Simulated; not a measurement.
**WSe: a series of runs**

A sequence of runs on WSe, in the order made. Open shells can settle in several states, so each run is read by itself.

Method: DFT PBE+U, scalar-relativistic, plane waves, PAW.

1 further run of the same task is left out (it didn't finish). Runs told in other sessions of the task aren't counted.

### Step 1. The structure to begin with

Symmetry: Pm-3m, No. 221, cubic system. The conventional cell has a = 3.549 Å, b = 3.549 Å, c = 3.549 Å, α = 90.00°, β = 90.00°, γ = 90.00°. W (site symmetry m-3m) is surrounded by 8 Se at 3.07 Å. Se (site symmetry m-3m) has 8 W at 3.07 Å in its first shell of neighbours.

Structure file:

```cif
data_structure
_symmetry_space_group_name_H-M 'P 1'
_symmetry_Int_Tables_number 1
_cell_length_a 3.5487
_cell_length_b 3.5487
_cell_length_c 7.0973
_cell_angle_alpha 90.000
_cell_angle_beta 90.000
_cell_angle_gamma 90.000
_cell_volume 89.38
loop_
_atom_site_label
_atom_site_type_symbol
_atom_site_fract_x
_atom_site_fract_y
_atom_site_fract_z
_atom_site_occupancy
W1 W 0.00000 0.00000 0.00000 1
Se1 Se 0.50000 0.50000 0.25000 1
W2 W 0.00000 0.00000 0.50000 1
Se2 Se 0.50000 0.50000 0.75000 1
```

### Step 2. Antiferromagnetic, doubled cell, propagation vector (0, 0, 1/2)

File input.yaml:

```yaml
crystal:
  lattice:
    - [3.5486714783, 0.0, 0.0]
    - [0.0, 3.5486714783, 0.0]
    - [0.0, 0.0, 7.0973429566]
  atoms:
    - { symbol: W, position: [0.0, 0.0, 0.0], spin: 1.0 }
    - { symbol: Se, position: [0.5, 0.5, 0.25] }
    - { symbol: W, position: [0.0, 0.0, 0.5], spin: -1.0 }
    - { symbol: Se, position: [0.5, 0.5, 0.75] }
basis:
  ecutwfc: 420
kpoints:
  mp_grid: { grid: [12, 12, 6] }
hamiltonian:
  xc: pbe
  hubbard: { sites: [{ species: W, l: d, u_eff: 6.2 }] }
scf:
  occupations: { method: gaussian, width: 0.1 }
output:
  forces: true
  stress: true
  eigenvalues: true
  populations: true
magnetization:
  spin_polarized: true
```

Started as:

```console
> dft run input.yaml --threads 1 --pin off --max-ram 2560MiB --backend cpu --events-out ev --progress --plain --runs-dir out
```

Output, shortened:

```text
Warning: RAYON_NUM_THREADS=1 ignored (pool sized by the plan → 1); use --threads N
W: projections on atomic orbitals take those of the free atom [Kr 4d10 4f14] 5s2 5p6 5d4 6s2, of charge +0.00 (hamiltonian.pseudopotentials.projection_atoms); the dataset's partial waves leave at most 6.5e-5 of an orbital's norm unspanned inside its sphere
Se: projections on atomic orbitals take those of the free atom [Ar] 3d10 4s2 4p4, of charge +0.00 (hamiltonian.pseudopotentials.projection_atoms); the dataset's partial waves leave at most 2.3e-6 of an orbital's norm unspanned inside its sphere
[...]
Pseudopotentials: kind: paw
Pseudopotential: W, paw, valence charge 14, recommended cutoff 420 eV (normal), W.paw
Pseudopotential: Se, paw, valence charge 16, recommended cutoff 420 eV (normal), Se.paw
Functional definition: PBE
[...]
Crystal: 4 atoms, lattice volume = 89.377 Å³
Basis set: ecut = 420 eV, 1747 PW (Γ), exchange–correlation on 48×48×96 points (8 copies of the dense FFT grid, shifted against one another)
Bands: 38, of which v1, the nominal top of the filled ones, is band 30 counted from 1 (29 counted from 0)
Symmetry: 16 space group operations
Space group: P4/mmm (ITA 123), of the structure as read, at distance tolerance 4.5e-5 Å
Magnetic group: BNS 123.348 (UNI 1008), of the structure as read, at distance tolerance 4.5e-5 Å
k-points: 112 of 864
[...]
Starting moments: Σ|m| = 2 μB on 2 of 4 sites
Starting magnetic order: antiferromagnet; a translation exchanges its spin sublattices: spin-degenerate at every k-point
[...]
WARN: an SCF from ferromagnetic starting moments (-3.42, 0.00, -3.42, 0.00 Bohr magnetons, atom by atom) was not made, by what the run has read of turns of its moments that order reads lower: the deck asks for what bars it, or types moments that do (magnetization.spin_polarized, in the [...]
SCF converged after 15 iterations
Magnetization: 0.0000 μB (30.0000 up, 30.0000 down)
Absolute magnetization: 8.4927 μB (∫|ρ↑−ρ↓|, with the PAW one-centre terms)
Spin contamination: 4.4938 ħ² per cell (⟨S²⟩ above its minimum at these occupations)
Per-site moments (μB) at R_I (Å): [(3.4419007105714376, 1.2677113555808948), (-3.687764528541525e-16, 1.2677113555808948), (-3.4419007105714376, 1.2677113555808948), (3.50278318420374e-16, 1.2677113555808948)]
Free energy (F): -31693.564883 eV
[...]
E sigma→0 (E₀):  -31693.556820 eV
Entropy (-TS):   -0.016126 eV (-4.031 meV/atom)
Fermi energy:    12.568717 eV
[...]
--- Forces (eV/Å), atoms counted from 1 ---
  atom   1  W     -0.00000000     0.00000000     0.00000000
  atom   2  Se     0.00000000    -0.00000000     0.00000000
  atom   3  W     -0.00000000     0.00000000     0.00000000
  atom   4  Se     0.00000000     0.00000000    -0.00000000
[...]
--- Stress (GPa, compression-positive) ---
        0.373173       0.000000       0.000000
        0.000000       0.373173       0.000000
        0.000000       0.000000       0.423097
  P = ⅓ Tr σ = 0.3898 GPa (3.898 kbar)
--- Band table (eV; the first three rows and the last of 224) ---
[...]
Occupation matrices written to <dir>
--- Löwdin populations: 4 sites ---
  site symbol       q [e]    m [muB]
     0      W     13.4274     4.2924
     1     Se     16.4433    -0.0000
     2      W     13.4274    -4.2924
     3     Se     16.4433    -0.0000
  spilling = 0.004311 (of n_electrons = 60.000000)
```

Caution: the run may have ended on a state that is not the lowest.

Wall time 91 s (1 thread of Intel Xeon Platinum 8259CL at 2.50GHz (Skylake/Cascade Lake), shared host); peak memory 1.3 GiB.

### Step 3. Antiferromagnetic, doubled cell, propagation vector (0, 1/2, 1/2)

Edit input.yaml of step 2 so:

```diff
@@ -3,3 +3,3 @@
     - [3.5486714783, 0.0, 0.0]
-    - [0.0, 3.5486714783, 0.0]
+    - [0.0, 3.5486714783, 3.5486714783]
     - [0.0, 0.0, 7.0973429566]
@@ -7,5 +7,5 @@
     - { symbol: W, position: [0.0, 0.0, 0.0], spin: 1.0 }
-    - { symbol: Se, position: [0.5, 0.5, 0.25] }
+    - { symbol: Se, position: [0.5, 0.5, 0.0] }
     - { symbol: W, position: [0.0, 0.0, 0.5], spin: -1.0 }
-    - { symbol: Se, position: [0.5, 0.5, 0.75] }
+    - { symbol: Se, position: [0.5, 0.5, 0.5] }
 basis:
```

Started as:

```console
> dft run input.yaml --threads 1 --pin off --max-ram 2560MiB --backend cpu --events-out ev --progress --plain --runs-dir out
```

Output, shortened:

```text
Warning: RAYON_NUM_THREADS=1 ignored (pool sized by the plan → 1); use --threads N
W: projections on atomic orbitals take those of the free atom [Kr 4d10 4f14] 5s2 5p6 5d4 6s2, of charge +0.00 (hamiltonian.pseudopotentials.projection_atoms); the dataset's partial waves leave at most 6.5e-5 of an orbital's norm unspanned inside its sphere
Se: projections on atomic orbitals take those of the free atom [Ar] 3d10 4s2 4p4, of charge +0.00 (hamiltonian.pseudopotentials.projection_atoms); the dataset's partial waves leave at most 2.3e-6 of an orbital's norm unspanned inside its sphere
[...]
[... 4 set-up lines as earlier in the session ...]
[...]
Crystal: 4 atoms, lattice volume = 89.377 Å³
Basis set: ecut = 420 eV, 1767 PW (Γ), exchange–correlation on 48×72×96 points (8 copies of the dense FFT grid, shifted against one another)
[...]
WARN: an SCF from ferromagnetic starting moments (-3.37, 0.00, -3.37, 0.00 Bohr magnetons, atom by atom) was not made, by what the run has read of turns of its moments that order reads lower: the deck asks for what bars it, or types moments that do (magnetization.spin_polarized, in the [...]
Per-site moments (μB) at R_I (Å): [(3.463791366694919, 1.2677113555808948), (3.191860358504089e-16, 1.2677113555808948), (-3.463791366694919, 1.2677113555808948), (-3.191860358504089e-16, 1.2677113555808948)]
Free energy (F): -31694.875786 eV
[...]
E sigma→0 (E₀):  -31694.871266 eV
Entropy (-TS):   -0.009039 eV (-2.260 meV/atom)
Fermi energy:    12.700054 eV
[...]
--- Forces (eV/Å), atoms counted from 1 ---
  atom   1  W     -0.00000000     0.00000000     0.00000000
  atom   2  Se     0.00000000     0.00000000     0.00000000
  atom   3  W     -0.00000000     0.00000000     0.00000000
  atom   4  Se     0.00000000     0.00000000    -0.00000000
[...]
--- Stress (GPa, compression-positive) ---
       -2.349840       0.000000       0.000000
        0.000000      -3.127502       0.000000
       -0.000000       0.000000      -3.127502
  P = ⅓ Tr σ = -2.8683 GPa (-28.683 kbar)
--- Band table (eV; the first three rows and the last of 224) ---
[...]
Occupation matrices written to <dir>
--- Löwdin populations: 4 sites ---
  site symbol       q [e]    m [muB]
     0      W     13.4460     4.3888
     1     Se     16.4174     0.0000
     2      W     13.4460    -4.3888
     3     Se     16.4174     0.0000
  spilling = 0.004553 (of n_electrons = 60.000000)
```

Caution: the run may have ended on a state that is not the lowest.

Wall time 58 s (1 thread of Intel Xeon Platinum 8259CL at 2.50GHz (Skylake/Cascade Lake), shared host); peak memory 1 GiB.

### Step 4. Antiferromagnetic, doubled cell, propagation vector (1/2, 1/2, 1/2)

File input.yaml:

```yaml
crystal:
  lattice:
    - [3.5486714783, 0.0, 3.5486714783]
    - [0.0, 3.5486714783, 3.5486714783]
    - [0.0, 0.0, 7.0973429566]
  atoms:
    - { symbol: W, position: [0.0, 0.0, 0.0], spin: 1.0 }
    - { symbol: Se, position: [0.5, 0.5, 0.75] }
    - { symbol: W, position: [0.0, 0.0, 0.5], spin: -1.0 }
    - { symbol: Se, position: [0.5, 0.5, 0.25] }
basis:
  ecutwfc: 420
kpoints:
  mp_grid: { grid: [12, 12, 6] }
hamiltonian:
  xc: pbe
  hubbard: { sites: [{ species: W, l: d, u_eff: 6.2 }] }
scf:
  occupations: { method: gaussian, width: 0.1 }
output:
  forces: true
  stress: true
  eigenvalues: true
  populations: true
  write_density: true
  write_potential: true
  elf: true
  volumetric_format: npy
magnetization:
  spin_polarized: true
```

Started as:

```console
> dft run input.yaml --threads 1 --pin off --max-ram 2560MiB --backend cpu --events-out ev --progress --plain --runs-dir out
```

Output, shortened:

```text
Warning: RAYON_NUM_THREADS=1 ignored (pool sized by the plan → 1); use --threads N
W: projections on atomic orbitals take those of the free atom [Kr 4d10 4f14] 5s2 5p6 5d4 6s2, of charge +0.00 (hamiltonian.pseudopotentials.projection_atoms); the dataset's partial waves leave at most 6.5e-5 of an orbital's norm unspanned inside its sphere
Se: projections on atomic orbitals take those of the free atom [Ar] 3d10 4s2 4p4, of charge +0.00 (hamiltonian.pseudopotentials.projection_atoms); the dataset's partial waves leave at most 2.3e-6 of an orbital's norm unspanned inside its sphere
[...]
[... 4 set-up lines as earlier in the session ...]
[...]
Crystal: 4 atoms, lattice volume = 89.377 Å³
Basis set: ecut = 420 eV, 1807 PW (Γ), exchange–correlation on 72×72×96 points (8 copies of the dense FFT grid, shifted against one another)
[...]
WARN: an SCF from ferromagnetic starting moments (-3.36, 0.00, -3.36, 0.00 Bohr magnetons, atom by atom) was not made, by what the run has read of turns of its moments that order reads lower: the deck asks for what bars it, or types moments that do (magnetization.spin_polarized, in the [...]
Per-site moments (μB) at R_I (Å): [(3.1423694445837924, 1.2677113555808945), (0.18813235227341493, 1.2677113555808945), (-3.4020492831124907, 1.2677113555808945), (0.1881323522734149, 1.2677113555808948)]
Free energy (F): -31694.020860 eV
[...]
E sigma→0 (E₀):  -31694.014850 eV
Entropy (-TS):   -0.012022 eV (-3.005 meV/atom)
Fermi energy:    12.845592 eV
[...]
--- Forces (eV/Å), atoms counted from 1 ---
  atom   1  W      0.00000000    -0.00000000    -0.00000000
  atom   2  Se    -0.71449466    -0.71449466    -0.71449466
  atom   3  W     -0.00000000     0.00000000     0.00000000
  atom   4  Se     0.71449466     0.71449466     0.71449466
[...]
--- Stress (GPa, compression-positive) ---
       -0.391881      -1.819695      -1.819695
       -1.819695      -0.391881      -1.819695
       -1.819695      -1.819695      -0.391881
  P = ⅓ Tr σ = -0.3919 GPa (-3.919 kbar)
--- Band table (eV; the first three rows and the last of 196) ---
[...]
Occupation matrices written to <dir>
--- Löwdin populations: 4 sites ---
  site symbol       q [e]    m [muB]
     0      W     13.2254     3.8248
     1     Se     16.5367     0.2438
     2      W     13.4243    -4.2757
     3     Se     16.5367     0.2438
  spilling = 0.004617 (of n_electrons = 60.000000)
```

Caution: the run may have ended on a state that is not the lowest.

Run time: 7.6 min. Hardware: 1 thread of Intel Xeon Platinum 8259CL at 2.50GHz (Skylake/Cascade Lake), shared host; peak memory 1.9 GiB.

Density in a lattice plane of the grid's cell (edges 5.02 and 7.10 Å, at 0.000 of the third edge), which holds W.

Ten even steps from ' ' (0.09 e/Å³) to '@' (5.18 e/Å³):
```
@@@@@@==..                  ::**
++%%%%++::                    ..
  ::----..                      
      ..                        
                                
                          ..    
                        ..--==::
++..                    ..++%%%%
@@**::                  ..==@@@@
**@@**..                  ..**@@
@@@@@@==..                  ::**
++%%%%++..                    ..
  ::==--..                      
      ..                        
                                
                          ..    
                        ..----::
++..                    ::++%%%%
@@**::                  ..==@@@@
**@@**..                  ..**@@
```
Columns run along the first of these edges and rows up along the second, over one cell in 16 and 20 even steps from the bottom left corner. Atoms in the plane (fractional): W at (0.00, 0.00), W at (0.00, 0.50).

ELF in the same plane.

Ten even steps from ' ' (0.00) to '@' (0.73):
```
**==%%@@++::::..........::--##@@
@@@@@@@@##==--::........::::--**
++##%%%%##==----::::::::::::--==
----======--------::::::::::----
------::::::--------------------
------::::::::::--------==++==--
++----::::....::::----==**%%%%##
@@**--::::........::::--**@@@@@@
**@@**--::..........::::++@@%%==
  ++@@**--::..........::--**@@++
**==%%@@++::::..........::--**@@
@@@@@@@@**--::::........::::--**
++##%%%%**==----::::....::::----
----==++==--------::::::::::----
----------------------::::::----
------::::::::::--------======--
++==--::::::::::::----==##%%%%##
@@**--::::........::--==##@@@@@@
**@@##--::..........::::++@@%%==
  ++@@**--::..........::--**@@++
```
Columns run along the first of these edges and rows up along the second, over one cell in 16 and 20 even steps from the bottom left corner. Atoms in the plane (fractional): W at (0.00, 0.00), W at (0.00, 0.50).

Both are smooth fields of the valence electrons: close to the nuclei they are not physical.

Spin density (up less down) in a lattice plane of the grid's cell (edges 5.02 and 7.10 Å, at 0.000 of the third edge), which holds W.

Values in e/Å³, 12 rows by 8 columns:
```
 0.72  0.60  0.41  0.05  0.00  0.00  0.02  0.22
 0.19  0.45  0.39  0.11  0.00 -0.04 -0.03  0.02
 0.00  0.08  0.12  0.08  0.00 -0.09 -0.14 -0.09
-0.19 -0.03  0.02  0.03  0.00 -0.12 -0.40 -0.48
-0.69 -0.23 -0.03  0.00  0.00 -0.07 -0.41 -0.59
-0.45 -0.63 -0.15 -0.02  0.00 -0.02 -0.15 -0.63
-0.69 -0.59 -0.41 -0.07  0.00  0.00 -0.03 -0.23
-0.19 -0.48 -0.40 -0.12  0.00  0.03  0.02 -0.03
 0.00 -0.09 -0.14 -0.09  0.00  0.08  0.12  0.08
 0.19  0.02 -0.03 -0.04  0.00  0.11  0.39  0.45
 0.72  0.22  0.02  0.00  0.00  0.05  0.41  0.60
 0.42  0.58  0.13  0.01  0.00  0.01  0.13  0.58
```
Columns run along the first of these edges and rows up along the second, over one cell in 8 and 12 even steps from the bottom left corner. Atoms in the plane (fractional): W at (0.00, 0.00), W at (0.00, 0.50).

Outside the cores ELF peaks at 0.80 in the shell around Se, 0.9 Å from Se.

### Step 5. The runs at a glance

| step | level | volume (Å³/atom) | pressure (GPa) | gap on the mesh (eV) | largest spin moment (μB) | time |
| --- | --- | --- | --- | --- | --- | --- |
| 2 | PBE+U, scalar-relativistic | 22.344 | 0.4 | metal | 3.44 | 91 s |
| 3 | PBE+U, scalar-relativistic | 22.344 | -2.9 | metal | 3.46 | 58 s |
| 4 | PBE+U, scalar-relativistic | 22.344 | -0.4 | metal | 3.40 | 7.6 min |

Each row holds for the state that its run reached, which need not be the ground state, so the rows aren't joined into a trend here.
